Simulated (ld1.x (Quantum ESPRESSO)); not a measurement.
# Molybdenum: generating and testing a TM potential

Do these settings give a usable potential? It is generated, then checked for transferability, scattering, ghosts and hardness.

Program: ld1.x (Quantum ESPRESSO) 7.5. Reference atom: LDA (PW92), scalar-relativistic, spherical and spin-unpolarised. All values are calculated.

### 1 Starting point

Typed settings, in words:

```
element                 : molybdenum (Mo, Z = 42)
type                    : norm-conserving Troullier–Martins (Kleinman–Bylander form)
frozen core             : [Kr]
valence charge          : 6
reference configuration : 4d5 5s1 5p0
partial waves           : 5s (bound): rc 2.20 bohr; 5p (bound, empty): rc 3.85 bohr; 4d (bound): rc 2.00 bohr
local potential         : the d channel
core correction         : Bessel-smoothed model core inside 1.60 bohr
```

The outer shells as boxes (Hund's rule for the drawing; the calculation is spin-unpolarised):

```
[Kr] core
4d [↑ ][↑ ][↑ ][↑ ][↑ ]
5s [↑ ]
5p [  ][  ][  ]
```

The nodes and maxima of the atom's own shells, from an earlier all-electron run, set the scale for the radii.

All-electron outer shells of the reference configuration (LDA (PW92), scalar-relativistic, ld1.x):

| shell | level (eV) | outermost node (bohr) | outermost maximum (bohr) |
| --- | --- | --- | --- |
| 4s | -64.42 | 0.51 | 0.99 |
| 4p | -38.59 | 0.52 | 1.06 |
| 5s | -4.32 | 1.34 | 2.93 |
| 4d | -3.93 | 0.53 | 1.38 |
| 5p | -1.16 | 1.54 | 4.05 |

### 2 Generation

Contents of Mo.in:

```
 &input
   title='Mo', zed=42., rel=1, dft='PW', iswitch=3,
   config='[Kr] 4d5 5s1 5p0',
   nld=3, rlderiv=4.20, eminld=-2.0, emaxld=5.0, deld=0.02
 /
 &inputp
   pseudotype=2, tm=.true., lloc=2,
   nlcc=.true., new_core_ps=.true., rcore=1.60,
   file_pseudopw='Mo.UPF', file_wfcaegen='ae.wfc', file_wfcncgen='nc.wfc', file_beta='beta', file_chi='chi'
 /
3
5S  1  0   1.00   0.00  2.20  2.20  0.0
5P  2  1   0.00   0.00  3.85  3.85  0.0
4D  3  2   5.00   0.00  2.00  2.00  0.0
 &test
   configts(1)='4d5 5s1 5p0'
 /
```

On the command line:

```
ld1.x < Mo.in > Mo.out
```

Output in Mo.out (without the banner and most projector matrices):

```text
     Program LD1 v.7.5
     --------------------------- All-electron run ----------------------------

     Mo
     scalar relativistic calculation

     atomic number is 42.00
     dft =PW   lsd =0 sic =0 latt =0  beta=0.20 tr2=1.0E-14
     Exchange-correlation= PW
                           (   1   4   0   0   0   0   0)
     mesh =1229 r(mesh) = 100.71859 a.u. xmin = -7.00 dx = 0.01250
     1 Ry =  13.60569312 eV, c = 137.03599908

     n l     nl                  e(Ry)          e(Ha)          e(eV)
     1 0     1S 1( 2.00)     -1454.9187      -727.4594    -19795.1776
     2 0     2S 1( 2.00)      -205.5356      -102.7678     -2796.4549
     2 1     2P 1( 6.00)      -183.8841       -91.9421     -2501.8709
     3 0     3S 1( 2.00)       -34.9427       -17.4713      -475.4195
     3 1     3P 1( 6.00)       -27.8480       -13.9240      -378.8910
     4 0     4S 1( 2.00)        -4.7351        -2.3676       -64.4247
     4 1     4P 1( 6.00)        -2.8363        -1.4182       -38.5899
     3 2     3D 1(10.00)       -16.2657        -8.1328      -221.3058
     4 2     4D 1( 5.00)        -0.2890        -0.1445        -3.9327
     5 0     5S 1( 1.00)        -0.3177        -0.1588        -4.3220
     5 1     5P 1( 0.00)        -0.0853        -0.0427        -1.1608

     final scf error:  1.4E-15 reached in  25 iterations

     Etot =   -8088.838139 Ry,   -4044.419069 Ha, -110054.249435 eV

     Ekin =    8337.835488 Ry,    4168.917744 Ha,  113442.030956 eV
     Encl =  -19502.624271 Ry,   -9751.312135 Ha, -265346.720920 eV
     Eh   =    3314.363858 Ry,    1657.181929 Ha,   45094.217545 eV
     Exc  =    -238.413213 Ry,    -119.206607 Ha,   -3243.777015 eV

     normalization and overlap integrals

     s(1S/1S) =  1.000000  <r> =   0.0352  <r2> =    0.0017  r(max) =   0.0229
     s(2S/2S) =  1.000000  <r> =   0.1539  <r2> =    0.0279  r(max) =   0.1303
     s(2P/2P) =  1.000000  <r> =   0.1340  <r2> =    0.0219  r(max) =   0.1041
     s(3S/3S) =  1.000000  <r> =   0.4297  <r2> =    0.2116  r(max) =   0.3819
     s(3P/3P) =  1.000000  <r> =   0.4312  <r2> =    0.2165  r(max) =   0.3771
     s(4S/4S) =  1.000000  <r> =   1.1060  <r2> =    1.3889  r(max) =   0.9874
     s(4P/4P) =  1.000000  <r> =   1.2368  <r2> =    1.7591  r(max) =   1.0643
     s(3D/3D) =  1.000000  <r> =   0.4156  <r2> =    0.2078  r(max) =   0.3206
     s(4D/4D) =  1.000000  <r> =   2.0028  <r2> =    5.0806  r(max) =   1.3838
     s(5S/5S) =  1.000000  <r> =   3.5479  <r2> =   14.4865  r(max) =   2.9295
     s(5P/5P) =  1.000000  <r> =   5.1549  <r2> =   31.3528  r(max) =   4.0545

     ------------------------ End of All-electron run ------------------------

     --------------------- Generating NC pseudopotential ---------------------

      Generating local pot.: lloc=2, matching radius rcloc =   2.0000

      Computing core charge for nlcc:

       r > 1.61 : true rho core
      Core charge pseudized with two Bessel functions
      Integrated core pseudo-charge :  11.34

      Wfc   5S  rcut= 2.198  Using Troullier-Martins method

      Wfc   5P  rcut= 3.809  Using Troullier-Martins method

     ------------------- End of pseudopotential generation -------------------

     [... the all-electron block is printed once more ...]


     Computing logarithmic derivative in   4.18330
     Computing logarithmic derivative in   4.18330
     Computing the partial wave expansion
     R is outside the sphere for l=    0 j= 0.00
     R is outside the sphere for l=    1 j= 0.00
       no projector for channel:   2

     ---------------------- Testing the pseudopotential ----------------------

     Mo
     scalar relativistic calculation

     atomic number is 42.00   valence charge is  6.00
     dft =PW   lsd =0 sic =0 latt =0  beta=0.20 tr2=1.0E-14
     mesh =1229 r(mesh) = 100.71859 xmin = -7.00 dx = 0.01250

     n l     nl             e AE (Ry)        e PS (Ry)    De AE-PS (Ry)
     3 2     4D   1( 5.00)       -0.28905       -0.28905        0.00000
     1 0     5S   1( 1.00)       -0.31766       -0.31766       -0.00000
     2 1     5P   1( 0.00)       -0.08532       -0.08532        0.00000

     eps = 2.9E-15  iter = 12

     Etot =   -8088.838139 Ry,   -4044.419069 Ha, -110054.249435 eV
     Etotps =   -32.466526 Ry,     -16.233263 Ha,    -441.729583 eV

     Ekin =      17.849593 Ry,       8.924797 Ha,     242.856091 eV
     Encl =     -43.084511 Ry,     -21.542255 Ha,    -586.194631 eV
     Ehrt =      14.761957 Ry,       7.380978 Ha,     200.846654 eV
     Ecxc =     -22.413366 Ry,     -11.206683 Ha,    -304.949375 eV
     (Ecc =     -16.467728 Ry,      -8.233864 Ha,    -224.054850 eV)
     Epseu=       0.419801 Ry,       0.209900 Ha,       5.711678 eV

     ---------------------- End of pseudopotential test ----------------------
```

It took 1.9 s on 1 thread of Neoverse-V1, shared host. (Generation and the later configuration tests together.)

Partial waves on a coarse radial grid (AE all-electron, PS pseudo):

| r (bohr) | 4d AE | 4d PS |
| --- | --- | --- |
| 0.192 | -0.2995 | 0.0125 |
| 0.385 | -0.2435 | 0.0898 |
| 0.578 | 0.0935 | 0.2489 |
| 0.770 | 0.4002 | 0.4454 |
| 0.962 | 0.5998 | 0.6132 |
| 1.155 | 0.7018 | 0.7117 |
| 1.348 | 0.7350 | 0.7419 |
| 1.540 | 0.7260 | 0.7285 |
| 1.732 | 0.6937 | 0.6940 |
| 1.925 | 0.6494 | 0.6494 |
| 2.118 | 0.6004 | 0.6004 |
| 2.310 | 0.5508 | 0.5508 |
| 2.502 | 0.5028 | 0.5028 |
| 2.695 | 0.4571 | 0.4571 |
| 2.888 | 0.4146 | 0.4146 |
| 3.080 | 0.3756 | 0.3756 |
| 3.272 | 0.3399 | 0.3399 |
| 3.465 | 0.3072 | 0.3072 |
| 3.658 | 0.2774 | 0.2774 |
| 3.850 | 0.2505 | 0.2505 |
| 4.043 | 0.2260 | 0.2260 |
| 4.235 | 0.2039 | 0.2039 |
| 4.428 | 0.1838 | 0.1838 |
| 4.620 | 0.1657 | 0.1657 |
| 4.812 | 0.1493 | 0.1493 |
| 5.005 | 0.1344 | 0.1344 |

[end of part 1 of 2]
